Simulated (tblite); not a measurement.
# C3H42Cd7Cl5N11S5Se5Zn4: the cost of one run

Programs: tblite 0.8.0 and PySCF 2.14.0, with routines of our own; each step states its level. All values are computed. Atoms count from 0.

## (1) The system as given

82 atoms, charge 0, multiplicity 1; geometry from: force field, distance geometry or constructed start.

## (2) Optimising the geometry with GFN2-xTB

Job settings and geometry (Å):

```
{"job": {"kind": "relax", "xc": "GFN2-xTB", "basis": "xTB"}, "charge": 0, "multiplicity": 1}
Cd    -1.260700    -1.345200     4.054400
Zn    -1.268800    -1.340800    -1.689700
Cd    -1.260400    -4.215200     1.187600
Cd    -4.135700    -1.339000     1.180400
Zn    -1.266600     1.524800     1.190000
Cd     1.600500    -1.343900    -4.554800
Cd     4.473400    -1.341700    -1.686100
Cd     1.607200    -4.210200    -1.681300
Zn     1.606500    -1.345500     1.186200
Zn     1.601000     1.525200    -1.681200
Cd     1.601700     4.394200     1.184500
S     -2.702800     0.089300     2.621300
Se     0.165700    -2.777400     2.626300
Se     0.171300    -2.778700    -3.120200
Se    -2.702500    -2.773000    -0.247900
Se     0.167200     0.091900    -0.241800
S      0.169500    -5.645700    -0.247200
S      0.168000     2.957300     2.620300
S      3.037900     0.093100    -3.115000
Se     3.041300    -2.777200    -0.245400
S      3.036200     2.964500    -0.246600
C     -0.876800    -6.691100    -1.293300
H     -1.679800    -6.073000    -1.734600
H     -1.328200    -7.504200    -0.679600
H     -0.260400    -7.138100    -2.099500
C     -0.882000     4.004800     3.668800
H     -1.497200     4.666800     3.025400
H     -0.236200     4.628300     4.326300
H     -1.534100     3.365900     4.286300
C      4.084600     4.006100    -1.289700
H      4.958500     3.419300    -1.650400
H      4.437800     4.878400    -0.705900
H      3.495500     4.362000    -2.166400
N      0.364600     5.635400    -0.051000
H     -0.056800     6.413100     0.488700
H      0.909700     6.059500    -0.832200
H     -0.412800     5.090200    -0.479300
N      2.846000     5.639200     2.425300
H      2.299600     6.053400     3.202400
H      3.614900     5.093500     2.849700
H      3.265600     6.409000     1.885100
N      0.495400     2.634700    -2.793400
H     -0.484500     2.653000    -2.458400
H      0.834400     3.618700    -2.810700
H      0.474100     2.299700    -3.773700
N     -5.378200    -2.583100     2.424500
H     -6.148500    -2.038000     2.847900
H     -5.797200    -3.356700     1.883600
H     -4.828100    -3.004900     3.202700
N      2.720000    -0.228400     2.302900
H      2.170600     0.538100     2.724600
H      3.145300    -0.774500     3.075200
H      3.492300     0.191000     1.754400
N     -2.510300    -2.586300     5.294300
H     -3.485200    -2.243400     5.310600
H     -2.519200    -3.560700     4.955700
H     -2.158100    -2.602200     6.274400
N     -5.373600    -0.094500    -0.055400
H     -4.829600     0.317700    -0.825300
H     -6.151800    -0.646800    -0.476200
H     -5.800700     0.673300     0.493500
N     -2.376000    -0.229400    -2.799000
H     -3.152800    -0.775100    -3.216900
H     -2.800600     0.548900    -2.249400
H     -1.827500     0.194700    -3.569700
N     -0.029200    -0.100300     5.298600
H     -0.568500     0.321500     6.070700
H      0.752800    -0.650500     5.723800
H      0.392300     0.667100     4.745700
N      2.842400    -2.588100    -5.787700
H      2.297500    -3.363300    -6.210800
H      3.263900    -2.041800    -6.565500
H      3.621600    -3.006600    -5.242700
N      0.362900    -0.097200    -5.792100
H     -0.407300    -0.648500    -6.217800
H     -0.050700     0.670800    -5.247500
H      0.907100     0.317800    -6.567400
Cl    -2.685300    -5.631100     2.612300
Cl     5.893100     0.073100    -0.266000
Cl    -2.560900     2.814300    -0.104200
Cl     3.022600    -5.634000    -3.103100
Cl     5.889300    -2.766300    -3.101100
```

Run with:

```
OMP_NUM_THREADS=8 python large_run.py task.json out
```

The driver reads the jobs from task.json and runs them one after another.

**Question.** How long does this first job take on 8 threads of Arm Neoverse N1, shared host, and how much memory does it need?

About 2.5 min, with a peak of 0.15 GiB.
